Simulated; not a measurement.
# SrIr2: the cost of one run

Method: DFT PBE, scalar-relativistic, plane waves, PAW.

## 1. The system as given

It takes space group P6/mmm (No. 191, hexagonal). The conventional cell has a = 3.972 Å, b = 3.972 Å, c = 4.289 Å, α = 90.00°, β = 90.00°, γ = 120.00°. Sr (site symmetry 6/mmm) is surrounded by 12 Ir at 3.14 Å. Ir (site symmetry -6m2) is surrounded by 3 Ir at 2.29 Å.

Structure file:

```
Sr Ir
1.0
     3.97181    0.00000    0.00000
    -1.98591    3.43969    0.00000
     0.00000    0.00000    4.28850
Sr Ir
1 2
Cartesian
  0.0000 0.0000 0.0000
  0.0000 2.2931 2.1443
  1.9859 1.1466 2.1443
```

This is candidate A: AlB2 type (P6/mmm, No. 191).

(A quick probe on a coarse mesh, which set the mesh and smearing, is not shown.)

## 3. A loose first relaxation (candidate A)

File input.yaml:

```yaml
crystal:
  lattice:
    - [3.9718134388, 0.0, 0.0]
    - [-1.9859067194, 3.4396913371, 0.0]
    - [0.0, 0.0, 4.2885028824]
  atoms:
    - { symbol: Sr, position: [0.0, 0.0, 0.0] }
    - { symbol: Ir, position: [0.3333333333, 0.6666666667, 0.5] }
    - { symbol: Ir, position: [0.6666666667, 0.3333333333, 0.5] }
basis:
  ecutwfc: 420
kpoints:
  mp_grid: { grid: [6, 6, 4] }
hamiltonian:
  xc: pbe
scf:
  occupations: { method: gaussian, width: 0.1 }
  lower_state_search: "off"
output:
  forces: true
  stress: true
  eigenvalues: true
relax:
  adjacent_minimum: "off"
  f_tol: 0.04
  max_steps: 70
  cell: { stress_tol: 0.4 }
```

Started as:

```
$ dft run input.yaml --threads 1 --pin off --max-ram 2560MiB --backend cpu --events-out ev --progress --plain --runs-dir out
```

**Question.** How long does this run take on 1 thread of Intel Xeon Platinum 8259CL at 2.50GHz (Skylake/Cascade Lake), shared host, and how much memory does it need?

About 23 s, with a peak of 0.41 GiB.
